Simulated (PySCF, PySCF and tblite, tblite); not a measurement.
# C12H11N: conformers and averaged spectra

Aim: find the conformers of C12H11N (`c1ccc(Cc2cccnc2)cc1`), weigh them, and average their properties.

Computed with tblite 0.8.0 (tight binding) and PySCF 2.14.0 (DFT, with response routines of our own); each step states its level. Atoms count from 0 throughout.

## 1. The starting structure

24 atoms, charge 0, multiplicity 1; geometry from: MMFF94s geometry.

Bonds of the start (Å): C0–C1 1.38, C0–C12 1.38, C0–H13 1.09, C10–H21 1.08, C11–C12 1.40, C11–H22 1.08, C12–H23 1.09, C1–C2 1.41, C1–H14 1.10, C2–C3 1.41, C2–H15 1.09, C3–C11 1.39, C3–C4 1.51, C4–C5 1.50, C4–H16 1.09, C4–H17 1.11, C5–C10 1.39, C5–C6 1.40, C6–C7 1.40, C6–H18 1.08, C7–C8 1.38, C7–H19 1.08, C8–H20 1.08, C8–N9 1.35 and more.

## 2. GFN2-xTB relaxation, conformer 1

The job: settings as JSON, then the geometry in Å.

```
{"job": {"xc": "GFN2-xTB", "basis": "xTB", "kind": "relax"}, "charge": 0, "multiplicity": 1}
C     -3.476800     0.622000     0.601000
C     -2.569900     0.337900     1.596700
C     -1.357500    -0.313200     1.295400
C     -1.076700    -0.658500    -0.041800
C      0.219600    -1.366200    -0.367900
C      1.445800    -0.522600    -0.164800
C      1.673700     0.655900    -0.891000
C      2.833400     1.401600    -0.657300
C      3.733900     0.934900     0.284800
N      3.550600    -0.193300     1.005100
C      2.420000    -0.895000     0.760400
C     -2.014500    -0.371500    -1.033600
C     -3.213900     0.275600    -0.708000
H     -4.413600     1.125200     0.845100
H     -2.782000     0.617100     2.638000
H     -0.660200    -0.524900     2.100500
H      0.278600    -2.282300     0.223100
H      0.209900    -1.702500    -1.421600
H      0.947100     0.998000    -1.615200
H      3.022000     2.315200    -1.201900
H      4.640000     1.491000     0.500100
H      2.318800    -1.792500     1.361200
H     -1.806500    -0.626400    -2.058400
H     -3.933600     0.494400    -1.502300
```

The run is started by

```sh
$ OMP_NUM_THREADS=1 python ens_run.py task.json out
```

This one command runs the whole study; its stages follow in the order run.

Log:

```text
step      E/eV     max force
  0    -930.52581    1.721
  1    -930.60685    0.618
  2    -930.62567    0.298
  3    -930.63833    0.218
  4    -930.64513    0.150
  5    -930.64786    0.100
  6    -930.64986    0.101
  7    -930.65170    0.105
  8    -930.65316    0.085
  9    -930.65408    0.066
 10    -930.65468    0.070
 11    -930.65522    0.051
 12    -930.65578    0.047
 13    -930.65628    0.047
 14    -930.65671    0.047
 15    -930.65715    0.057
 16    -930.65773    0.061
 17    -930.65837    0.069
 18    -930.65889    0.053
 19    -930.65922    0.038
 20    -930.65922    0.038
 21    -930.65936    0.035
 22    -930.65978    0.028
 23    -930.65990    0.025
 24    -930.66017    0.028
 25    -930.66032    0.026
 26    -930.66048    0.024
 27    -930.66059    0.021
 28    -930.66072    0.025
 29    -930.66088    0.025
 30    -930.66105    0.027
 31    -930.66124    0.028
 32    -930.66147    0.039
 33    -930.66178    0.050
 34    -930.66217    0.046
 35    -930.66259    0.043
 36    -930.66300    0.042
 37    -930.66344    0.049
 38    -930.66399    0.063
 39    -930.66463    0.059
 40    -930.66524    0.054
 41    -930.66571    0.047
 42    -930.66608    0.038
 43    -930.66641    0.041
 44    -930.66671    0.043
 45    -930.66703    0.053
 46    -930.66741    0.054
 47    -930.66782    0.054
 48    -930.66817    0.038
 49    -930.66842    0.032
 50    -930.66861    0.024
 51    -930.66881    0.030
 52    -930.66898    0.027
 53    -930.66911    0.024
 54    -930.66921    0.025
 55    -930.66930    0.023
 56    -930.66939    0.024
 57    -930.66946    0.018
 58    -930.66952    0.020
 59    -930.66958    0.020
 60    -930.66965    0.020
 61    -930.66971    0.014
 62    -930.66974    0.015
 63    -930.66977    0.015
 64    -930.66980    0.012
 65    -930.66982    0.007
 66    -930.66983    0.008
 67    -930.66985    0.008
 68    -930.66986    0.007
 69    -930.66987    0.007
 70    -930.66988    0.005
 71    -930.66989    0.006
 72    -930.66990    0.006
 73    -930.66990    0.004
```

The energy fell by 0.144 eV, and the atoms moved 0.14 Å (root mean square).

## 3. GFN2-xTB relaxation, conformer 2

The job: settings as JSON, then the geometry in Å.

```
{"job": {"xc": "GFN2-xTB", "basis": "xTB", "kind": "relax"}, "charge": 0, "multiplicity": 1}
C      3.510200     0.951400    -0.211200
C      3.246100    -0.033700     0.725400
C      2.085700    -0.793400     0.669900
C      1.139000    -0.546900    -0.358600
C     -0.133400    -1.369100    -0.418600
C     -1.393200    -0.577800    -0.170000
C     -2.374900    -0.430400    -1.150100
C     -3.522900     0.297100    -0.858900
C     -3.656200     0.846900     0.398400
N     -2.738400     0.730600     1.374900
C     -1.623700     0.024300     1.064300
C      1.400600     0.443000    -1.295300
C      2.573900     1.197900    -1.215800
H      4.419300     1.539600    -0.157200
H      3.967100    -0.217500     1.530000
H      1.896000    -1.558200     1.426600
H     -0.173900    -1.836200    -1.413200
H     -0.098600    -2.205600     0.288800
H     -2.253800    -0.879200    -2.122700
H     -4.302200     0.420600    -1.600900
H     -4.546400     1.430700     0.670200
H     -0.896000    -0.039200     1.874000
H      0.698100     0.659000    -2.080400
H      2.765800     1.965800    -1.962400
```

Log:

```text
step      E/eV     max force
  0    -930.52766    1.824
  1    -930.60127    0.597
  2    -930.61946    0.273
  3    -930.63074    0.246
  4    -930.63658    0.196
  5    -930.63902    0.103
  6    -930.64063    0.112
  7    -930.64255    0.108
  8    -930.64417    0.105
  9    -930.64510    0.062
 10    -930.64564    0.057
 11    -930.64617    0.063
 12    -930.64679    0.066
 13    -930.64733    0.046
 14    -930.64772    0.043
 15    -930.64808    0.041
 16    -930.64853    0.052
 17    -930.64901    0.051
 18    -930.64939    0.044
 19    -930.64966    0.036
 20    -930.64966    0.036
 21    -930.64978    0.033
 22    -930.65023    0.027
 23    -930.65034    0.023
 24    -930.65055    0.028
 25    -930.65068    0.030
 26    -930.65085    0.029
 27    -930.65099    0.027
 28    -930.65114    0.028
 29    -930.65132    0.029
 30    -930.65154    0.030
 31    -930.65177    0.033
 32    -930.65202    0.039
 33    -930.65233    0.045
 34    -930.65271    0.045
 35    -930.65310    0.039
 36    -930.65349    0.043
 37    -930.65396    0.049
 38    -930.65460    0.062
 39    -930.65537    0.076
 40    -930.65602    0.059
 41    -930.65641    0.037
 42    -930.65666    0.037
 43    -930.65694    0.040
 44    -930.65726    0.045
 45    -930.65757    0.041
 46    -930.65786    0.045
 47    -930.65817    0.044
 48    -930.65846    0.043
 49    -930.65868    0.040
 50    -930.65884    0.033
 51    -930.65902    0.032
 52    -930.65922    0.034
 53    -930.65941    0.030
 54    -930.65954    0.026
 55    -930.65964    0.027
 56    -930.65973    0.023
 57    -930.65982    0.022
 58    -930.65989    0.020
 59    -930.65995    0.019
 60    -930.66000    0.019
 61    -930.66005    0.015
 62    -930.66008    0.010
 63    -930.66010    0.009
 64    -930.66011    0.010
 65    -930.66012    0.009
 66    -930.66013    0.009
 67    -930.66015    0.008
 68    -930.66016    0.007
 69    -930.66016    0.008
 70    -930.66017    0.006
 71    -930.66018    0.005
 72    -930.66018    0.004
```

The energy fell by 0.133 eV, and the atoms moved 0.13 Å (root mean square).

## 4. GFN2-xTB relaxation, conformer 3

The job: settings as JSON, then the geometry in Å.

```
{"job": {"xc": "GFN2-xTB", "basis": "xTB", "kind": "relax"}, "charge": 0, "multiplicity": 1}
C      3.534500     0.498700     0.107800
C      3.083100    -0.058400    -1.097300
C      1.847600    -0.685500    -1.149800
C      1.014400    -0.737800    -0.028100
C     -0.344800    -1.402400    -0.085100
C     -1.460700    -0.448600    -0.441700
C     -2.180500     0.226600     0.545300
C     -3.188300     1.109600     0.187700
C     -3.444700     1.285500    -1.164000
N     -2.774500     0.662400    -2.145000
C     -1.790400    -0.184000    -1.766200
C      1.460900    -0.171400     1.178700
C      2.709500     0.451200     1.250300
H      4.502000     0.984500     0.155100
H      3.715200    -0.009500    -1.969800
H      1.509200    -1.111600    -2.084500
H     -0.318500    -2.216900    -0.820200
H     -0.565200    -1.898600     0.864400
H     -1.960700     0.069800     1.607300
H     -3.764700     1.639100     0.938100
H     -4.233300     1.972500    -1.495400
H     -1.257700    -0.655500    -2.583400
H      0.848300    -0.187100     2.080900
H      3.047600     0.887400     2.171300
```

Log:

```text
step      E/eV     max force
  0    -930.53126    1.540
  1    -930.60110    0.493
  2    -930.61928    0.277
  3    -930.63680    0.173
  4    -930.64053    0.150
  5    -930.64332    0.101
  6    -930.64484    0.117
  7    -930.64667    0.093
  8    -930.64797    0.076
  9    -930.64887    0.061
 10    -930.64945    0.063
 11    -930.64995    0.046
 12    -930.65036    0.043
 13    -930.65062    0.033
 14    -930.65062    0.033
 15    -930.65073    0.027
 16    -930.65104    0.035
 17    -930.65115    0.030
 18    -930.65144    0.040
 19    -930.65164    0.036
 20    -930.65189    0.036
 21    -930.65216    0.041
 22    -930.65244    0.039
 23    -930.65269    0.031
 24    -930.65293    0.032
 25    -930.65318    0.036
 26    -930.65345    0.031
 27    -930.65372    0.036
 28    -930.65396    0.033
 29    -930.65418    0.033
 30    -930.65436    0.024
 31    -930.65451    0.025
 32    -930.65467    0.032
 33    -930.65489    0.033
 34    -930.65522    0.047
 35    -930.65558    0.047
 36    -930.65590    0.047
 37    -930.65621    0.050
 38    -930.65661    0.058
 39    -930.65719    0.065
 40    -930.65789    0.058
 41    -930.65858    0.058
 42    -930.65918    0.053
 43    -930.65969    0.069
 44    -930.66007    0.057
 45    -930.66035    0.038
 46    -930.66055    0.038
 47    -930.66076    0.046
 48    -930.66097    0.043
 49    -930.66113    0.028
 50    -930.66125    0.019
 51    -930.66134    0.023
 52    -930.66144    0.026
 53    -930.66152    0.021
 54    -930.66159    0.016
 55    -930.66165    0.016
 56    -930.66169    0.017
 57    -930.66173    0.013
 58    -930.66175    0.007
 59    -930.66176    0.005
 60    -930.66177    0.005
 61    -930.66177    0.005
 62    -930.66177    0.005
 63    -930.66178    0.003
```

Gain 0.131 eV; displacement 0.13 Å root mean square.

## 5. Shieldings, conformer 1: B3LYP/6-31G*

The job: settings as JSON, then the geometry in Å.

```
{"job": {"xc": "B3LYP", "basis": "6-31G*", "kind": "nmr", "pop": true}, "charge": 0, "multiplicity": 1}
C     -3.340304     0.706801     0.599267
C     -2.419825     0.373732     1.579410
C     -1.280180    -0.335406     1.248412
C     -1.045314    -0.722525    -0.065754
C      0.219361    -1.465287    -0.411823
C      1.411602    -0.580784    -0.172348
C      1.574848     0.604759    -0.881749
C      2.671978     1.405661    -0.619006
C      3.570771     0.991337     0.353382
N      3.426601    -0.129265     1.037514
C      2.376618    -0.888457     0.779838
C     -1.971587    -0.383436    -1.041378
C     -3.114071     0.325524    -0.711236
H     -4.230272     1.261821     0.856806
H     -2.590978     0.668799     2.604416
H     -0.560343    -0.590800     2.013305
H      0.303805    -2.363932     0.203691
H      0.193006    -1.768319    -1.461269
H      0.845973     0.892887    -1.626658
H      2.825753     2.330638    -1.153551
H      4.445186     1.579941     0.598236
H      2.305794    -1.796558     1.366770
H     -1.802250    -0.678680    -2.067739
H     -3.827908     0.581314    -1.480649
```

Log:

```text
coarse grid: 20920 points
cycle   1  E = -518.6641905683  dE =  2.363e+00  |g| = 5.269e-01  |ddm| = 5.227e+00
cycle   2  E = -518.6591877174  dE =  5.003e-03  |g| = 5.708e-01  |ddm| = 1.425e+00
cycle   3  E = -518.7428028306  dE = -8.362e-02  |g| = 1.015e-01  |ddm| = 7.767e-01
cycle   4  E = -518.7444555385  dE = -1.653e-03  |g| = 5.231e-02  |ddm| = 1.354e-01
cycle   5  E = -518.7450723017  dE = -6.168e-04  |g| = 1.637e-02  |ddm| = 7.345e-02
cycle   6  E = -518.7451419263  dE = -6.962e-05  |g| = 5.242e-03  |ddm| = 2.271e-02
cycle   7  E = -518.7451487355  dE = -6.809e-06  |g| = 1.015e-03  |ddm| = 5.351e-03
final grid: 204584 points
cycle   8  E = -518.6380946610  dE = -3.712e-05  |g| = 7.195e-03  |ddm| = 4.082e-02
cycle   9  E = -518.6380930931  dE =  1.568e-06  |g| = 7.737e-03  |ddm| = 1.865e-02
cycle  10  E = -518.6381090843  dE = -1.599e-05  |g| = 1.258e-03  |ddm| = 9.693e-03
cycle  11  E = -518.6381095068  dE = -4.225e-07  |g| = 3.494e-04  |ddm| = 1.776e-03
cycle  12  E = -518.6381095389  dE = -3.216e-08  |g| = 1.022e-04  |ddm| = 4.839e-04
cycle  13  E = -518.6381095413  dE = -2.417e-09  |g| = 3.603e-05  |ddm| = 1.312e-04
cycle  14  E = -518.6381095416  dE = -2.990e-10  |g| = 1.583e-05  |ddm| = 5.134e-05
converged SCF energy = -518.6381095416

GIAO shielding tensors (ppm)
atom      isotropic    diamagn.    paramagn.     s11        s22        s33       span
  0 C       73.648     255.724    -182.076    -20.762     58.682    183.025    203.787
  1 C       70.611     257.717    -187.106    -25.803     56.779    180.857    206.660
  2 C       69.376     265.971    -196.595    -21.965     52.753    177.341    199.305
  3 C       57.662     254.078    -196.416    -28.620     21.347    180.260    208.880
  4 C      150.404     257.241    -106.836    143.157    147.653    160.403     17.247
  5 C       60.823     254.232    -193.409    -27.162     28.526    181.105    208.267
  6 C       62.519     265.644    -203.125    -32.946     38.910    181.593    214.539
  7 C       75.748     257.012    -181.264    -23.489     69.273    181.459    204.948
  8 C       52.616     255.544    -202.928    -43.010     46.455    154.402    197.412
  9 N      -54.953     331.876    -386.829   -341.267   -125.098    301.507    642.774
 10 C       51.743     262.447    -210.704    -39.383     55.409    139.202    178.585
 11 C       71.707     263.707    -192.000    -19.856     68.828    166.150    186.006
 12 C       71.272     256.514    -185.242    -24.196     57.922    180.091    204.287
 13 H       25.376      26.657      -1.282     21.973     26.195     27.959      5.986
 14 H       25.289      30.119      -4.830     21.605     25.520     28.741      7.136
 15 H       25.468      37.131     -11.663     21.088     23.698     31.618     10.531
 16 H       28.548      33.569      -5.021     26.174     26.680     32.789      6.615
 17 H       28.736      33.854      -5.117     25.919     27.703     32.587      6.668
 18 H       25.253      37.474     -12.221     21.004     22.826     31.929     10.925
 19 H       25.549      30.312      -4.763     22.444     24.621     29.582      7.139
 20 H       23.968      26.292      -2.324     20.194     24.158     27.553      7.360
 21 H       23.802      33.227      -9.425     20.422     21.968     29.016      8.594
 22 H       25.248      34.363      -9.115     22.253     23.905     29.587      7.334
 23 H       25.240      28.229      -2.989     21.863     25.616     28.241      6.377
```

Run time: 70 s. Hardware: 1 thread of Arm Neoverse V1, shared host; peak memory 1 GiB.

Key values: HOMO -6.48 eV, LUMO -0.52 eV; dipole 2.25 D.

Orbitals, density, ELF and potential are computed afterwards from the orbital file.

Frontier orbitals at B3LYP/6-31G*, with the share of their density that lies nearest to each atom:

```tsv
orbital	energy (eV)	lies on
HOMO	-6.48	C0, C3 about 17 % each; N9 11 %; C2 10 %
LUMO	-0.52	C6 26 %; N9 24 %; C5, C8, C10 about 9 % each
```

ELF in a plane through or near 7 of the atoms.

Values, 10 rows by 14 columns:
```
0.00 0.00 0.00 0.00 0.00 0.00 0.00 0.00 0.00 0.00 0.00 0.00 0.00 0.00
0.00 0.00 0.00 0.00 0.00 0.00 0.00 0.04 0.01 0.00 0.00 0.00 0.00 0.00
0.00 0.00 0.00 0.30 0.02 0.04 0.01 0.98 0.41 0.07 0.04 0.00 0.00 0.00
0.00 0.00 0.54 0.96 0.57 0.55 0.01 0.99 0.67 0.75 0.42 0.03 0.00 0.00
0.00 0.00 0.10 0.73 0.73 0.56 0.30 0.36 0.50 0.35 0.64 0.34 0.00 0.00
0.00 0.00 0.20 0.63 0.17 0.54 0.55 0.28 0.48 0.25 0.87 0.15 0.00 0.00
0.00 0.00 0.07 0.47 0.67 0.33 0.75 0.03 0.60 0.85 0.58 0.58 0.00 0.00
0.00 0.00 0.00 0.15 0.36 0.39 1.00 0.07 0.19 0.16 0.98 0.99 0.01 0.00
0.00 0.00 0.00 0.00 0.00 0.01 0.43 0.00 0.00 0.00 0.11 0.06 0.00 0.00
0.00 0.00 0.00 0.00 0.00 0.00 0.00 0.00 0.00 0.00 0.00 0.00 0.00 0.00
```
The map spans 14.2 Å across and 9.3 Å up, centred on the molecule. Atoms in the plane (x, y in Å): C2 (1.3, 1.2), C6 (-1.6, -1.1), N9 (-3.4, 1.0), C12 (3.1, -0.9), H15 (0.6, 2.0), H18 (-0.9, -1.9), H23 (3.8, -1.7).

log10 of the density (e/Å³) in the same plane.

Values, 10 rows by 14 columns:
```
-4.0 -4.0 -4.0 -4.0 -4.0 -4.0 -4.0 -4.0 -4.0 -4.0 -4.0 -4.0 -4.0 -4.0
-4.0 -4.0 -4.0 -4.0 -3.7 -3.6 -3.5 -2.7 -2.8 -3.2 -3.7 -4.0 -4.0 -4.0
-4.0 -4.0 -3.1 -2.0 -2.0 -2.2 -2.4 -1.1 -1.3 -1.7 -2.3 -3.7 -4.0 -4.0
-4.0 -4.0 -1.7 -0.2 -0.3 -0.9 -1.7 -0.2  0.1 -0.4 -1.2 -2.4 -3.9 -4.0
-4.0 -3.6 -1.5  0.2  0.3 -0.4 -1.0 -0.6  0.3 -0.3 -0.5 -1.4 -2.9 -4.0
-4.0 -3.4 -1.5 -0.4 -0.5 -0.1 -0.5 -1.0 -0.4 -0.4  0.1 -1.2 -2.8 -4.0
-4.0 -3.9 -2.1 -1.0 -0.3  0.7 -0.2 -1.5 -0.7  0.0  0.3 -1.0 -2.8 -4.0
-4.0 -4.0 -3.3 -1.9 -1.2 -0.8 -0.2 -1.8 -1.7 -1.3 -0.5 -1.1 -2.9 -4.0
-4.0 -4.0 -4.0 -3.3 -2.7 -2.4 -2.1 -2.9 -3.2 -2.9 -2.4 -2.7 -3.9 -4.0
-4.0 -4.0 -4.0 -4.0 -4.0 -4.0 -4.0 -4.0 -4.0 -4.0 -4.0 -4.0 -4.0 -4.0
```
The map spans 14.2 Å across and 9.3 Å up, centred on the molecule. Atoms in the plane (x, y in Å): C2 (1.3, 1.2), C6 (-1.6, -1.1), N9 (-3.4, 1.0), C12 (3.1, -0.9), H15 (0.6, 2.0), H18 (-0.9, -1.9), H23 (3.8, -1.7).

On the surface of density 0.002 e/bohr³ the electrostatic potential runs from -1.70 V near N9 to 0.87 V near H19.

## 6. Shieldings, conformer 2: B3LYP/6-31G*

The job: settings as JSON, then the geometry in Å.

```
{"job": {"xc": "B3LYP", "basis": "6-31G*", "kind": "nmr", "pop": false}, "charge": 0, "multiplicity": 1}
C      3.359458     1.015499    -0.169417
C      3.156378     0.006871     0.755600
C      2.037961    -0.804007     0.665310
C      1.112577    -0.618712    -0.351659
C     -0.124854    -1.473728    -0.447879
C     -1.348166    -0.637458    -0.192487
C     -2.329843    -0.447880    -1.155944
C     -3.423543     0.350432    -0.861837
C     -3.491740     0.935165     0.392429
N     -2.562657     0.767073     1.318770
C     -1.524944     0.005647     1.030585
C      1.324268     0.396793    -1.276496
C      2.439747     1.208533    -1.186824
H      4.230635     1.649793    -0.097790
H      3.869495    -0.149731     1.551837
H      1.885631    -1.590163     1.391852
H     -0.190708    -1.921629    -1.442617
H     -0.072685    -2.278795     0.288971
H     -2.242562    -0.921716    -2.124654
H     -4.202897     0.514012    -1.590360
H     -4.324110     1.566601     0.673957
H     -0.787944    -0.099320     1.817126
H      0.606218     0.551504    -2.069669
H      2.592550     1.994979    -1.911386
```

Log:

```text
coarse grid: 20920 points
cycle   1  E = -518.6632419403  dE =  2.365e+00  |g| = 5.285e-01  |ddm| = 5.228e+00
cycle   2  E = -518.6573126186  dE =  5.929e-03  |g| = 5.751e-01  |ddm| = 1.446e+00
cycle   3  E = -518.7420269596  dE = -8.471e-02  |g| = 1.108e-01  |ddm| = 7.977e-01
cycle   4  E = -518.7441177087  dE = -2.091e-03  |g| = 5.476e-02  |ddm| = 1.525e-01
cycle   5  E = -518.7448383473  dE = -7.206e-04  |g| = 1.443e-02  |ddm| = 7.559e-02
cycle   6  E = -518.7448898304  dE = -5.148e-05  |g| = 5.321e-03  |ddm| = 1.987e-02
cycle   7  E = -518.7448966784  dE = -6.848e-06  |g| = 1.266e-03  |ddm| = 5.794e-03
final grid: 204584 points
cycle   8  E = -518.6374068193  dE = -3.930e-05  |g| = 7.254e-03  |ddm| = 4.345e-02
cycle   9  E = -518.6374026575  dE =  4.162e-06  |g| = 8.370e-03  |ddm| = 1.905e-02
cycle  10  E = -518.6374209486  dE = -1.829e-05  |g| = 1.900e-03  |ddm| = 1.041e-02
cycle  11  E = -518.6374219771  dE = -1.029e-06  |g| = 2.814e-04  |ddm| = 2.458e-03
cycle  12  E = -518.6374219958  dE = -1.871e-08  |g| = 1.081e-04  |ddm| = 4.082e-04
cycle  13  E = -518.6374219985  dE = -2.713e-09  |g| = 4.165e-05  |ddm| = 1.466e-04
cycle  14  E = -518.6374219990  dE = -4.202e-10  |g| = 1.635e-05  |ddm| = 6.045e-05
converged SCF energy = -518.6374219990

GIAO shielding tensors (ppm)
atom      isotropic    diamagn.    paramagn.     s11        s22        s33       span
  0 C       73.564     255.582    -182.017    -20.857     58.551    182.999    203.856
  1 C       71.034     256.402    -185.368    -24.465     57.469    180.098    204.563
  2 C       71.406     263.596    -192.190    -19.641     67.646    166.212    185.853
  3 C       58.056     253.906    -195.850    -28.368     22.580    179.956    208.323
  4 C      149.096     257.268    -108.172    141.961    144.272    161.054     19.093
  5 C       61.022     255.324    -194.302    -28.177     29.356    181.885    210.062
  6 C       65.191     262.428    -197.237    -29.525     54.955    170.144    199.669
  7 C       76.289     255.599    -179.310    -21.046     69.663    180.250    201.295
  8 C       53.523     255.529    -202.005    -41.420     47.638    154.352    195.771
  9 N      -54.984     331.388    -386.372   -344.193   -128.321    307.564    651.757
 10 C       47.933     265.113    -217.181    -45.516     39.978    149.335    194.851
 11 C       69.768     265.870    -196.102    -21.554     54.085    176.772    198.327
 12 C       70.741     257.559    -186.818    -25.660     57.162    180.723    206.383
 13 H       25.360      26.502      -1.142     21.945     26.165     27.971      6.026
 14 H       25.202      28.137      -2.935     21.809     25.580     28.217      6.408
 15 H       25.185      34.329      -9.143     22.088     23.912     29.556      7.467
 16 H       28.700      33.643      -4.943     26.195     27.216     32.688      6.493
 17 H       28.537      33.870      -5.333     25.567     27.621     32.421      6.854
 18 H       25.117      33.033      -7.916     22.403     23.270     29.678      7.275
 19 H       25.494      27.259      -1.766     22.701     24.818     28.963      6.262
 20 H       24.000      26.759      -2.760     20.194     24.233     27.572      7.378
 21 H       24.021      37.781     -13.760     19.089     22.292     30.682     11.593
 22 H       25.515      37.131     -11.615     21.075     23.807     31.664     10.590
 23 H       25.299      29.998      -4.699     21.598     25.538     28.762      7.164
```

Run time: 46 s. Hardware: 1 thread of Arm Neoverse V1, shared host; peak memory 1 GiB.

This run: HOMO -6.41 eV, LUMO -0.48 eV; dipole 2.17 D.

(Continued in part 2 of 2.)
